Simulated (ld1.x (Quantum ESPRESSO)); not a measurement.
**Er: generating and testing a TM potential**

Do these settings give a usable potential? It is generated, then checked for transferability, scattering, ghosts and hardness.

Program: ld1.x (Quantum ESPRESSO) 7.5. Reference atom: LDA (PW92), scalar-relativistic, spherical and spin-unpolarised. All values are calculated.

## Step 1: Settings

The settings as typed:

```json
{
 "element": "erbium (Er, Z = 68)",
 "type": "norm-conserving Troullier–Martins (Kleinman–Bylander form)",
 "frozen core": "[Kr] 4d10",
 "valence charge": "22",
 "reference configuration": "4f12 5s2 5p6 5d0 6s0 6p0 (charge +2)",
 "partial waves": "5p (bound): rc 1.60 bohr; 5d (bound, empty): rc 3.35 bohr; 4f (bound): rc 1.15 bohr; 5s (bound): rc 1.75 bohr",
 "local potential": "the s channel",
 "core correction": "Bessel-smoothed model core, default radius (core density twice the valence density)"
}
```

An earlier all-electron run gives the scale for the radii.

All-electron outer shells of the reference configuration (LDA (PW92), scalar-relativistic, ld1.x):

| shell | level (eV) | outermost node (bohr) | outermost maximum (bohr) |
| --- | --- | --- | --- |
| 4p | -328.28 | 0.27 | 0.49 |
| 4d | -179.57 | 0.25 | 0.51 |
| 5s | -66.60 | 0.60 | 1.11 |
| 5p | -41.02 | 0.65 | 1.28 |
| 4f | -17.75 | – | 0.51 |
| 6s | -14.88 | 1.50 | 2.91 |
| 5d | -13.66 | 0.73 | 1.90 |
| 6p | -10.14 | 1.80 | 3.64 |

## Step 2: Generation

Input file Er.in:

```
 &input
   title='Er', zed=68., rel=1, dft='PW', iswitch=3,
   config='[Xe] 4f12 5d0 6s0 6p0',
   nld=4, rlderiv=3.65, eminld=-7.0, emaxld=5.0, deld=0.02
 /
 &inputp
   pseudotype=2, tm=.true., lloc=0,
   nlcc=.true., new_core_ps=.true.,
   file_pseudopw='Er.UPF', file_wfcaegen='ae.wfc', file_wfcncgen='nc.wfc', file_beta='beta', file_chi='chi'
 /
4
5P  2  1   6.00   0.00  1.60  1.60  0.0
5D  3  2   0.00   0.00  3.35  3.35  0.0
4F  4  3  12.00   0.00  1.15  1.15  0.0
5S  1  0   2.00   0.00  1.75  1.75  0.0
 &test
   configts(1)='4f12 5s2 5p6 5d0 6s0 6p0'
 /
```

Run with:

```sh
$ ld1.x < Er.in > Er.out
```

What the program wrote to Er.out (without the banner and most projector matrices):

```text
     Program LD1 v.7.5
     --------------------------- All-electron run ----------------------------

     Er
     scalar relativistic calculation

     atomic number is 68.00
     dft =PW   lsd =0 sic =0 latt =0  beta=0.20 tr2=1.0E-14
     Exchange-correlation= PW
                           (   1   4   0   0   0   0   0)
     mesh =1267 r(mesh) = 100.03222 a.u. xmin = -7.00 dx = 0.01250
     1 Ry =  13.60569312 eV, c = 137.03599908

     n l     nl                  e(Ry)          e(Ha)          e(eV)
     1 0     1S 1( 2.00)     -4214.4075     -2107.2037    -57339.9345
     2 0     2S 1( 2.00)      -708.9638      -354.4819     -9645.9438
     2 1     2P 1( 6.00)      -627.4123      -313.7061     -8536.3791
     3 0     3S 1( 2.00)      -159.6241       -79.8120     -2171.7960
     3 1     3P 1( 6.00)      -134.8200       -67.4100     -1834.3199
     4 0     4S 1( 2.00)       -32.2887       -16.1444      -439.3106
     4 1     4P 1( 6.00)       -24.1281       -12.0641      -328.2801
     3 2     3D 1(10.00)      -103.7183       -51.8591     -1411.1590
     5 0     5S 1( 2.00)        -4.8949        -2.4474       -66.5981
     5 1     5P 1( 6.00)        -3.0151        -1.5076       -41.0227
     4 2     4D 1(10.00)       -13.1982        -6.5991      -179.5707
     4 3     4F 1(12.00)        -1.3049        -0.6525       -17.7545
     5 2     5D 1( 0.00)        -1.0041        -0.5020       -13.6615
     6 0     6S 1( 0.00)        -1.0940        -0.5470       -14.8850
     6 1     6P 1( 0.00)        -0.7453        -0.3727       -10.1410

     final scf error:  4.5E-15 reached in  24 iterations

     Etot =  -26154.839323 Ry,  -13077.419661 Ha, -355854.717506 eV

     Ekin =   28353.084001 Ry,   14176.542001 Ha,  385763.360012 eV
     Encl =  -64139.252182 Ry,  -32069.626091 Ha, -872658.982320 eV
     Eh   =   10169.432616 Ry,    5084.716308 Ha,  138362.179406 eV
     Exc  =    -538.103758 Ry,    -269.051879 Ha,   -7321.274604 eV

     normalization and overlap integrals

     s(1S/1S) =  1.000000  <r> =   0.0204  <r2> =    0.0006  r(max) =   0.0128
     s(2S/2S) =  1.000000  <r> =   0.0865  <r2> =    0.0088  r(max) =   0.0728
     s(2P/2P) =  1.000000  <r> =   0.0767  <r2> =    0.0072  r(max) =   0.0596
     s(3S/3S) =  1.000000  <r> =   0.2256  <r2> =    0.0581  r(max) =   0.2081
     s(3P/3P) =  1.000000  <r> =   0.2247  <r2> =    0.0585  r(max) =   0.2030
     s(4S/4S) =  1.000000  <r> =   0.5084  <r2> =    0.2920  r(max) =   0.4750
     s(4P/4P) =  1.000000  <r> =   0.5394  <r2> =    0.3313  r(max) =   0.4931
     s(3D/3D) =  1.000000  <r> =   0.2039  <r2> =    0.0488  r(max) =   0.1662
     s(5S/5S) =  1.000000  <r> =   1.2512  <r2> =    1.7645  r(max) =   1.1113
     s(5P/5P) =  1.000000  <r> =   1.4858  <r2> =    2.5127  r(max) =   1.2751
     s(4D/4D) =  1.000000  <r> =   0.5842  <r2> =    0.3965  r(max) =   0.5120
     s(4F/4F) =  1.000000  <r> =   0.8192  <r2> =    0.9150  r(max) =   0.5056
     s(5D/5D) =  1.000000  <r> =   2.4066  <r2> =    6.8039  r(max) =   1.9022
     s(6S/6S) =  1.000000  <r> =   3.2591  <r2> =   11.8939  r(max) =   2.9095
     s(6P/6P) =  1.000000  <r> =   4.0807  <r2> =   18.7198  r(max) =   3.6437

     ------------------------ End of All-electron run ------------------------

     --------------------- Generating NC pseudopotential ---------------------

      Generating local pot.: lloc=0, matching radius rcloc =   1.7500

      Computing core charge for nlcc:

       r > 0.67 : true rho core
      Core charge pseudized with two Bessel functions
      Integrated core pseudo-charge :  27.16

      Wfc   5P  rcut= 1.617  Using Troullier-Martins method

      Wfc   5D  rcut= 3.338  Using Troullier-Martins method

      Wfc   4F  rcut= 1.139  Using Troullier-Martins method

     ------------------- End of pseudopotential generation -------------------

     [... the all-electron block is printed once more ...]


     Computing logarithmic derivative in   3.66659
     Computing logarithmic derivative in   3.66659
     Computing the partial wave expansion
       no projector for channel:   0
     R is outside the sphere for l=    1 j= 0.00
     R is outside the sphere for l=    2 j= 0.00
     R is outside the sphere for l=    3 j= 0.00

     ---------------------- Testing the pseudopotential ----------------------

     Er
     scalar relativistic calculation

     atomic number is 68.00   valence charge is 22.00
     dft =PW   lsd =0 sic =0 latt =0  beta=0.20 tr2=1.0E-14
     mesh =1267 r(mesh) = 100.03222 xmin = -7.00 dx = 0.01250

     n l     nl             e AE (Ry)        e PS (Ry)    De AE-PS (Ry)
     4 3     4F   1(12.00)       -1.30493       -1.30491       -0.00002
     1 0     5S   1( 2.00)       -4.89487       -4.89487        0.00000
     2 1     5P   1( 6.00)       -3.01511       -3.01513        0.00002
     3 2     5D   1( 0.00)       -1.00410       -1.00410        0.00000
     2 0     6S   1( 0.00)       -1.09403       -1.14648        0.05245  !
     3 1     6P   1( 0.00)       -0.74535       -0.74811        0.00276

     eps = 9.9E-15  iter = 13

     Etot =  -26154.839323 Ry,  -13077.419661 Ha, -355854.717506 eV
     Etotps =  -489.476693 Ry,    -244.738347 Ha,   -6659.669676 eV

     Ekin =     443.336287 Ry,     221.668143 Ha,    6031.897469 eV
     Encl =    -736.096248 Ry,    -368.048124 Ha,  -10015.099663 eV
     Ehrt =     341.886585 Ry,     170.943292 Ha,    4651.603957 eV
     Ecxc =    -163.873968 Ry,     -81.936984 Ha,   -2229.618917 eV
     (Ecc =    -109.974486 Ry,     -54.987243 Ha,   -1496.279111 eV)
     Epseu=    -374.729349 Ry,    -187.364674 Ha,   -5098.452522 eV

     ---------------------- End of pseudopotential test ----------------------
```

Wall time 3 s (1 thread of Neoverse-V1, shared host). (Generation and the later configuration tests together.)

Partial waves on a coarse radial grid (AE all-electron, PS pseudo):

```tsv
r (bohr)	4f AE	4f PS
0.168	0.3473	0.0689
0.335	0.9421	0.6166
0.503	1.1188	1.2140
0.670	1.0433	1.1921
0.838	0.8958	0.9339
1.005	0.7479	0.7491
1.172	0.6189	0.6189
1.340	0.5115	0.5115
1.508	0.4241	0.4241
1.675	0.3537	0.3537
1.842	0.2963	0.2963
2.010	0.2491	0.2491
2.178	0.2101	0.2101
2.345	0.1778	0.1778
2.512	0.1509	0.1509
2.680	0.1281	0.1281
2.848	0.1089	0.1089
3.015	0.0927	0.0927
3.182	0.0790	0.0790
3.350	0.0672	0.0672
3.518	0.0572	0.0572
3.685	0.0488	0.0488
3.852	0.0416	0.0416
4.020	0.0354	0.0354
4.188	0.0301	0.0301
4.355	0.0257	0.0257
```

(Continued in part 2 of 2.)
